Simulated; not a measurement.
# H on a two-dimensional sheet of HfO₂ of the 1T type: a line through a two-coordinate scan

One line of a two-coordinate grid on H on a two-dimensional sheet of HfO₂ of the 1T type (3 atoms of substrate and one adsorbate in a 1 × 1 cell): position of H4 along the long diagonal of the hexagonal surface cell, from above O2 is varied, at height of H4 above the plane of O2 = 1.65 Å.

Program: an electronic-structure code. Level of theory: DFT PBE+D3(BJ), scalar-relativistic, plane waves, PAW. These are calculated values, not measurements.

21 further runs of the same task are left out: 21 set aside as unsound or not needed. Runs told in other sessions of the task aren't counted.

### 1 The starting structure

The structure is trigonal, space group P3m1 (No. 156). Conventional cell: a = 3.243 Å, b = 3.243 Å, c = 18.947 Å, α = 90.00°, β = 90.00°, γ = 120.00°. Around Hf (site symmetry 3m) lie 6 O at 2.11 Å. O (site symmetry 3m) is surrounded by 1 H at 1.65 Å and 3 Hf at 2.11 Å. O (site symmetry 3m) is surrounded by 3 Hf at 2.11 Å. H (site symmetry 3m) has 1 O at 1.65 Å in its first shell of neighbours.

Coordinates:

```cif
data_structure
_symmetry_space_group_name_H-M 'P 1'
_symmetry_Int_Tables_number 1
_cell_length_a 3.2429
_cell_length_b 3.2429
_cell_length_c 18.9471
_cell_angle_alpha 90.000
_cell_angle_beta 90.000
_cell_angle_gamma 120.000
_cell_volume 172.56
loop_
_atom_site_label
_atom_site_type_symbol
_atom_site_fract_x
_atom_site_fract_y
_atom_site_fract_z
_atom_site_occupancy
Hf1 Hf 0.00000 0.00000 0.26250 1
O1 O 0.33333 0.66667 0.31388 1
O2 O 0.66667 0.33333 0.21111 1
H1 H 0.33333 0.66667 0.40096 1
```

This is the geometry of the first run shown, built on a cell relaxed beforehand with the same method.

### 2 The scan

Atoms count from 1 in the order of the input.

H is moved along a line over the surface and along the normal, above a rigid substrate.

The axes are (1) position of H4 along the long diagonal of the hexagonal surface cell, from above O2: 9 values from 0.00 to 4.99 Å, periodic; (2) height of H4 above the plane of O2: 8 values from −0.30 to 2.85 Å.

Nothing else is relaxed. Points are written as (first, second).

### 3 Grid point (0.00 Å, 1.65 Å)

A dipole layer in the vacuum cancels the field that periodic copies would set up if the slab's two faces differ.

The input, input.yaml:

```yaml
crystal:
  lattice:
    - [3.2429183338, 0.0, 0.0]
    - [-1.6214591669, 2.8084496594, 0.0]
    - [0.0, 0.0, 18.9470812416]
  atoms:
    - { symbol: Hf, position: [0.0, 0.0, 0.2624964002] }
    - { symbol: O, position: [0.3333333333, 0.6666666667, 0.3138784896] }
    - { symbol: O, position: [0.6666666667, 0.3333333333, 0.2111143109] }
    - { symbol: H, position: [0.3333333333, 0.6666666667, 0.4009631428], spin: 1.0 }
basis:
  ecutwfc: 420
kpoints:
  mp_grid: { grid: [9, 9, 1] }
hamiltonian:
  xc: pbe
  pseudopotentials: { kind: paw, paw: { folder: soft_1 } }
  dispersion: d3bj
scf:
  occupations: { method: gaussian, width: 0.05 }
output:
  forces: true
  eigenvalues: true
  populations: true
magnetization:
  spin_polarized: true
efield:
  axis: 3
  dipole_correction: true
  ramp_width: 0.04
```

The run is started by

```sh
dft run input.yaml --threads 1 --pin off --max-ram 3072MiB --backend cpu --events-out ev --progress --plain --runs-dir out
```

The log of the run (excerpt; [...] marks lines left out):

```text
Warning: RAYON_NUM_THREADS=1 ignored (pool sized by the plan → 1); use --threads N
[...]
Pseudopotentials: kind: paw
Pseudopotential: Hf, paw, valence charge 26, recommended cutoff 420 eV (normal), <dir>
Pseudopotential: O, paw, valence charge 6, recommended cutoff 420 eV (normal), <dir>
Pseudopotential: H, paw, valence charge 1, recommended cutoff 420 eV (normal), <dir>
Functional definition: PBE
[...]
Crystal: 4 atoms, lattice volume = 172.562 Å³
Basis set: ecut = 420 eV, 3435 PW (Γ), exchange–correlation on 48×48×256 points (8 copies of the dense FFT grid, shifted against one another)
Bands: 24, of which v1, the nominal top of the filled ones, is band 20 counted from 1 (19 counted from 0)
Symmetry: 6 space group operations
[...]
Dipole field:    D = -0.075509 V/Å  (p = -0.072008 e·Å, saw-weighted, corrected)
Work function:   Φ+ = 5.2113 eV   Φ− = 3.7806 eV
Levels:          The Fermi level and band energies are counted from a zero that moves with the ramp; work functions are not
[...]
--- Forces (eV/Å), atoms counted from 1 ---
  atom   1  Hf    -0.00000000     0.00000000    -0.68931044
  atom   2  O     -0.00000000     0.00000000    -0.12936409
  atom   3  O      0.00000000    -0.00000000     0.06344057
  atom   4  H      0.00000000     0.00000000     0.75520471
[...]
--- Band table (eV; the first three rows and the last of 24) ---
[... band rows left out ...]
[...]
--- Löwdin populations: 4 sites ---
  site symbol       q [e]    m [muB]
     0     Hf     24.5625     0.0924
     1      O      6.6336     0.0444
     2      O      6.6526     0.0197
     3      H      1.0309     0.8321
  spilling = 0.003089 (of n_electrons = 39.000000)
```

It took 15 s on 1 thread of Arm Neoverse V2, shared host; peak memory 0.4 GiB.

From the log: gap on the mesh 1.13 eV; ionisation potential 5.77 eV (top face), 4.34 eV (bottom face); electron affinity 4.65 eV (top face), 3.21 eV (bottom face); dipole along +c -0.072 e·Å per cell.

### 4 Grid point (0.62 Å, 1.65 Å)

input.yaml, as its differences from that of step 3:

```diff
@@ -9,3 +9,3 @@
     - { symbol: O, position: [0.6666666667, 0.3333333333, 0.2111143109] }
-    - { symbol: H, position: [0.3333333333, 0.6666666667, 0.4009631428], spin: 1.0 }
+    - { symbol: H, position: [0.4444444444, 0.5555555556, 0.4009631428], spin: 1.0 }
 basis:
```

The run is started by

```sh
dft run input.yaml --threads 1 --pin off --max-ram 3072MiB --backend cpu --events-out ev --progress --plain --runs-dir out
```

The log of the run (excerpt; [...] marks lines left out):

```text
Warning: RAYON_NUM_THREADS=1 ignored (pool sized by the plan → 1); use --threads N
[...]
Pseudopotentials: kind: paw
Pseudopotential: Hf, paw, valence charge 26, recommended cutoff 420 eV (normal), <dir>
Pseudopotential: O, paw, valence charge 6, recommended cutoff 420 eV (normal), <dir>
Pseudopotential: H, paw, valence charge 1, recommended cutoff 420 eV (normal), <dir>
Functional definition: PBE
[...]
Crystal: 4 atoms, lattice volume = 172.562 Å³
[...]
  atom   2  O     -0.18098664     0.10449269    -0.51343512
  atom   3  O     -0.02347518     0.01355340     0.02423445
  atom   4  H      0.19067751    -0.11008771     0.70947836
[...]
--- Band table (eV; the first three rows and the last of 50) ---
[... band rows left out ...]
[...]
--- Löwdin populations: 4 sites ---
  site symbol       q [e]    m [muB]
     0     Hf     24.5588     0.0499
     1      O      6.6356     0.0551
     2      O      6.6563     0.0128
     3      H      1.0294     0.8743
  spilling = 0.003074 (of n_electrons = 39.000000)
```

Wall time 28 s (1 thread of Arm Neoverse V2, shared host); peak memory 0.46 GiB.

Read from this run: gap on the mesh 1.55 eV; ionisation potential 6.17 eV (top face), 4.76 eV (bottom face); electron affinity 4.61 eV (top face), 3.21 eV (bottom face); dipole along +c -0.071 e·Å per cell.

### 5 Grid point (1.25 Å, 1.65 Å)

input.yaml, as its differences from that of step 4:

```diff
@@ -9,3 +9,3 @@
     - { symbol: O, position: [0.6666666667, 0.3333333333, 0.2111143109] }
-    - { symbol: H, position: [0.4444444444, 0.5555555556, 0.4009631428], spin: 1.0 }
+    - { symbol: H, position: [0.5555555556, 0.4444444444, 0.4009631428], spin: 1.0 }
 basis:
```

The run is started by

```sh
dft run input.yaml --threads 1 --pin off --max-ram 3072MiB --backend cpu --events-out ev --progress --plain --runs-dir out
```

The log of the run (excerpt; [...] marks lines left out):

```text
[...]
this state was not tested for a lower state beside it, because the mixer in use, unlike msr1, does not test its closes by its own steps (another_mixer; see scf.mixing.algorithm and scf.lower_state_search)
SCF converged after 13 iterations
an eigenvalue changed by more than its tolerance at an iteration that met the thresholds in force, so the SCF went on 1 time: the last check found none over its tolerance
[...]
  atom   3  O      0.00285545    -0.00164859    -0.00061214
  atom   4  H      0.15500529    -0.08949235     0.38179564
[...]
--- Band table (eV; the first three rows and the last of 50) ---
[... band rows left out ...]
[...]
--- Löwdin populations: 4 sites ---
  site symbol       q [e]    m [muB]
     0     Hf     24.5658     0.0126
     1      O      6.6466     0.0546
     2      O      6.6590     0.0066
     3      H      1.0100     0.9228
  spilling = 0.003042 (of n_electrons = 39.000000)
```

Wall time 26 s (1 thread of Arm Neoverse V2, shared host); peak memory 0.45 GiB.

From the log: gap on the mesh 2.40 eV; ionisation potential 6.68 eV (top face), 5.93 eV (bottom face); electron affinity 4.28 eV (top face), 3.54 eV (bottom face); dipole along +c -0.037 e·Å per cell.

### 6 The run at (1.87 Å, 1.65 Å)

input.yaml, as its differences from that of step 5:

```diff
@@ -9,3 +9,3 @@
     - { symbol: O, position: [0.6666666667, 0.3333333333, 0.2111143109] }
-    - { symbol: H, position: [0.5555555556, 0.4444444444, 0.4009631428], spin: 1.0 }
+    - { symbol: H, position: [0.6666666667, 0.3333333333, 0.4009631428], spin: 1.0 }
 basis:
@@ -24,2 +24,6 @@
   populations: true
+  write_density: true
+  write_potential: true
+  elf: true
+  volumetric_format: npy
 magnetization:
```

The run is started by

```sh
dft run input.yaml --threads 1 --pin off --max-ram 3072MiB --backend cpu --events-out ev --progress --plain --runs-dir out
```

The log of the run:

```text
[... 43 lines left out ...]
SCF 1 converged in 12 iterations: F = -16875.723375 eV  dr2 = 1.71e-8
WARN: The output density's exchange-correlation potential varies sharply where the density is thin. Do not read a vacuum level from v_tot or v_xc, or from such a field of the output density. On a cell that repeats whose density bears no net charge and no dipole along the vacuum's axis use v_es (v_loc + v_h of the components); under efield.dipole_correction with no amplitude use v_es + v_field, which holds any external_charges[].barrier, or the levels of the report's work_function block, which leave it out; under a non-zero efield.amplitude the vacuum is tilted and has no level; on a cell that repeats and bears such a dipole with no correction it is tilted too, and efield.dipole_correction with no amplitude gives each side of its ramp a level where efield: is served; in a cell that repeats whose density bears a net charge (total_charge, or a fill off its count) it is curved and has none; of a slab under crystal.periodic whose density bears no net charge use v_es, which has a level on each side, short of where the two are joined; of another it falls or rises all the way out and has none; of a slab beside external_charges read slab_vacuum_level instead, which it has where they leave it neutral. The grid or the basis barely resolves most such structure, and the values can differ between equally converged runs; as a rule a tighter scf.convergence.dr2_threshold does not remove it. Where the density itself ripples (under the LDA too) a higher basis.ecutwfc lessens it. The files hold the spikes' plane waves up to the density's cutoff. Files: v_tot_of_output_density and the like, and their columns of v_z.tsv (output.write_potential); v_xc_of_output_density and the like, and their columns of v_comp_z.tsv (output.write_potential_components). Measured: with its Gaussian average of σ = 0.25 Å subtracted twice, the exchange-correlation potential is over 0.1 eV at 422 of the grid points where the equally averaged density (valence and model cores) is under 1e-3 e/Å³, and 0.520 eV at the most among them, at an averaged density of 1.6e-7 e/Å³. The input density's (outcome.potential() and, of a run that writes arrays, v_tot and v_xc) is over 0.1 eV, so measured, at 318 points of its own thin density, 0.701 eV at the most. See output.write_potential in the manual, Limitations
this state was not tested for a lower state beside it, because the mixer in use, unlike msr1, does not test its closes by its own steps (another_mixer; see scf.mixing.algorithm and scf.lower_state_search)
SCF converged after 12 iterations
Magnetization: 1.0000 μB (20.0000 up, 19.0000 down)
Absolute magnetization: 1.0143 μB (∫|ρ↑−ρ↓|, with the PAW one-centre terms)
Spin contamination: 0.0011 ħ² per cell (⟨S²⟩ above its minimum at these occupations)
Per-site moments (μB) at R_I (Å): [(0.0030632260175777544, 0.8704910962710857), (0.05944501687608569, 0.8704910966316475), (0.004635205342927861, 0.8704910962710857), (0.7732501564108998, 1.0294339319529153)]
Free energy (F): -16875.723375 eV
Harris-Foulkes:  -16875.723375 eV  (|F-HF|=2.67e-7)
Internal energy: -16875.723375 eV  (E = F + TS)
E sigma→0 (E₀):  -16875.723375 eV
Fermi energy:    -0.992175 eV
Dipole field:    D = -0.021645 V/Å  (p = -0.020641 e·Å, saw-weighted, corrected)
Work function:   Φ+ = 5.4760 eV   Φ− = 5.0659 eV
Levels:          The Fermi level and band energies are counted from a zero that moves with the ramp; work functions are not
--- Per-component energies (eV) ---
  E_band       = -666.148193
  E_kinetic    = 753.507208
  E_local      = -41949.544176  (includes V_loc(G=0)·N_el)
  E_nonlocal   = 169.466500
  E_hartree    = 20479.718540
  E_xc         = -417.244519
  E_vxc        = -447.140677  (∫ρ·V_xc dr)
  E_paw        = -8026.077599  (= ΣΔE_a)
  E_vpaw       = -151.232993  (= ΣTr[D̂ρ^β])
  E_aug_tail   = 0.000746  (compensation charges beyond the density's cutoff)
  E_efield     = 0.000223  (sawtooth field / dipole correction)
  E_vefield    = -0.639189  (∫n·V_field dr)
  E_ewald      = 12114.862537
  E_disp       = -0.412837  (pairwise vdW)
  E_smearing   = -0.000000  (= −TS)
  E_closure    = 0.000000  (closes the sum)
  Σ components = -16875.723375   (vs F -16875.723375, Δ=0.00e0)
--- Forces (eV/Å), atoms counted from 1 ---
  atom   1  Hf     0.00000000    -0.00000000     0.04197064
  atom   2  O     -0.00000000     0.00000000    -0.29330047
  atom   3  O      0.00000000    -0.00000000    -0.00333633
  atom   4  H      0.00000000     0.00000000     0.25456142
  max |Σ_I F_I| component: 1.05e-4 eV/Å
--- Band table (eV; the first three rows and the last of 24) ---
  k-point 0 ↑: bands = ["-63.9039", "-32.7747", "-32.3113", "-32.3113", "-20.9070", "-19.1962", "-13.7377", "-13.7377", "-13.7370", "-13.7000", "-13.7000", "-13.6151", "-13.5698", "-7.3766", "-7.3766", "-7.2676", "-5.1086", "-4.0302", "-4.0302", "-2.9446", "1.3599", "1.3599", "2.0495", "3.5723"]
  k-point 1 ↑: bands = ["-63.8996", "-32.7547", "-32.4129", "-32.3291", "-20.7193", "-19.2969", "-13.7345", "-13.7323", "-13.7317", "-13.7052", "-13.7008", "-13.6240", "-13.5850", "-7.3965", "-7.2255", "-7.0590", "-4.9892", "-4.4391", "-4.2037", "-2.8521", "1.3401", "1.6440", "2.3061", "3.6751"]
  k-point 2 ↑: bands = ["-63.8889", "-32.7117", "-32.6505", "-32.3738", "-20.2840", "-19.5081", "-13.7292", "-13.7201", "-13.7185", "-13.7091", "-13.7032", "-13.6439", "-13.6165", "-7.3340", "-6.8578", "-6.6675", "-5.6141", "-4.5489", "-4.1547", "-2.8101", "1.2483", "2.2906", "2.6029", "4.0350"]
  k-point 11 ↓: bands = ["-63.8605", "-32.8476", "-32.8470", "-32.5771", "-19.5699", "-19.5465", "-13.7333", "-13.7264", "-13.7263", "-13.6946", "-13.6566", "-13.6512", "-13.6510", "-6.7107", "-6.6892", "-6.6366", "-4.8868", "-4.8773", "-4.4520", "1.2534", "2.4481", "2.6241", "3.4722", "6.2113"]
--- Löwdin populations: 4 sites ---
  site symbol       q [e]    m [muB]
     0     Hf     24.5700     0.0062
     1      O      6.6530     0.0470
     2      O      6.6593     0.0053
     3      H      0.9994     0.9392
  spilling = 0.003031 (of n_electrons = 39.000000)
```

It took 15 s on 1 thread of Arm Neoverse V2, shared host; peak memory 0.4 GiB.

From the log: gap on the mesh 2.83 eV; ionisation potential 6.89 eV (top face), 6.48 eV (bottom face); electron affinity 4.06 eV (top face), 3.65 eV (bottom face); dipole along +c -0.021 e·Å per cell.

Plane-averaged electrostatic potential energy of an electron across the slab, counted from the valence-band top:

z (Å), V (eV) and a bar:
```
     0.00       6.48 #############################
     0.30       6.48 #############################
     0.59       6.48 #############################
     0.89       6.48 #############################
     1.18       6.48 #############################
     1.48       6.48 #############################
     1.78       6.47 #############################
     2.07       6.45 #############################
     2.37       6.40 #############################
     2.66       6.26 #############################
     2.96       5.84 ############################
     3.26       4.66 ##########################
     3.55       0.26 ###################
     3.85      -4.77 ###########
     4.14      -8.94 ####
     4.44     -11.37 
     4.74     -10.95 #
     5.03     -11.06 #
     5.33     -11.16 
     5.62     -10.74 #
     5.92      -7.39 #######
     6.22      -2.81 ##############
     6.51       2.33 ######################
     6.81       5.06 ###########################
     7.11       5.29 ###########################
     7.40       4.02 #########################
     7.70       3.72 #########################
     7.99       5.39 ############################
     8.29       6.27 #############################
     8.59       6.63 ##############################
     8.88       6.78 ##############################
     9.18       6.84 ##############################
     9.47       6.87 ##############################
     9.77       6.88 ##############################
    10.07       6.89 ##############################
    10.36       6.89 ##############################
    10.66       6.89 ##############################
    10.95       6.89 ##############################
    11.25       6.89 ##############################
    11.55       6.89 ##############################
    11.84       6.89 ##############################
    12.14       6.89 ##############################
    12.43       6.89 ##############################
    12.73       6.89 ##############################
    13.03       6.89 ##############################
    13.32       6.89 ##############################
```

Site by site:

```csv
atom,moment in the atom's sphere (μB),Löwdin electrons
Hf1,0.00,24.57
O2,0.06,6.65
O3,0.00,6.66
H4,0.77,1.00
```

Density in a lattice plane of the grid's cell (edges 3.24 and 18.95 Å, at 0.333 of the third edge), which holds O and H.

Ten even steps from ' ' (0.00 e/Å³) to '@' (6.85 e/Å³):
```
            
            
            
            
            
            
            
            
            
            
            
        ..  
            
            
        ..  
      --@@--
            
            
            
            
```
Columns run along the first of these edges and rows up along the second, over one cell in 6 and 20 even steps from the bottom left corner. Atoms in the plane (fractional): O at (0.67, 0.21), H at (0.67, 0.40).

ELF in the same plane.

Ten even steps from ' ' (0.00) to '@' (1.00):
```
            
            
            
            
            
            
            
            
            
      ++@@**
++  ++@@@@@@
++  ++@@@@@@
..==::..--..
::--::      
..::..++##++
==  ==%%++%%
..  ..==++==
            
            
            
```
Columns run along the first of these edges and rows up along the second, over one cell in 6 and 20 even steps from the bottom left corner. Atoms in the plane (fractional): O at (0.67, 0.21), H at (0.67, 0.40).

Both are smooth fields of the valence electrons: close to the nuclei they are not physical.

Spin density (up less down) in a lattice plane of the grid's cell (edges 3.24 and 18.95 Å, at 0.333 of the third edge), which holds O and H.

Values in e/Å³, 12 rows by 6 columns:
```
0.00 0.00 0.00 0.00 0.00 0.00
0.00 0.00 0.00 0.00 0.00 0.00
0.00 0.00 0.00 0.00 0.00 0.00
0.00 0.00 0.00 0.00 0.00 0.00
0.00 0.00 0.00 0.00 0.00 0.00
0.00 0.00 0.00 0.00 0.00 0.00
0.03 0.01 0.03 0.21 0.67 0.20
0.00 0.00 0.00 0.01 0.01 0.01
0.00 0.00 0.00 0.00 0.00 0.00
0.00 0.00 0.00 0.00 0.00 0.00
0.00 0.00 0.00 0.00 0.00 0.00
0.00 0.00 0.00 0.00 0.00 0.00
```
Columns run along the first of these edges and rows up along the second, over one cell in 6 and 12 even steps from the bottom left corner. Atoms in the plane (fractional): O at (0.67, 0.21), H at (0.67, 0.40).

The highest ELF values outside the cores: 1.00 beside H, off the lines to its neighbours, 1.0 Å from H; 1.00 at H; 0.84 in the shell around O, 0.6 Å from O.

(Part 1 of 3 ends here.)
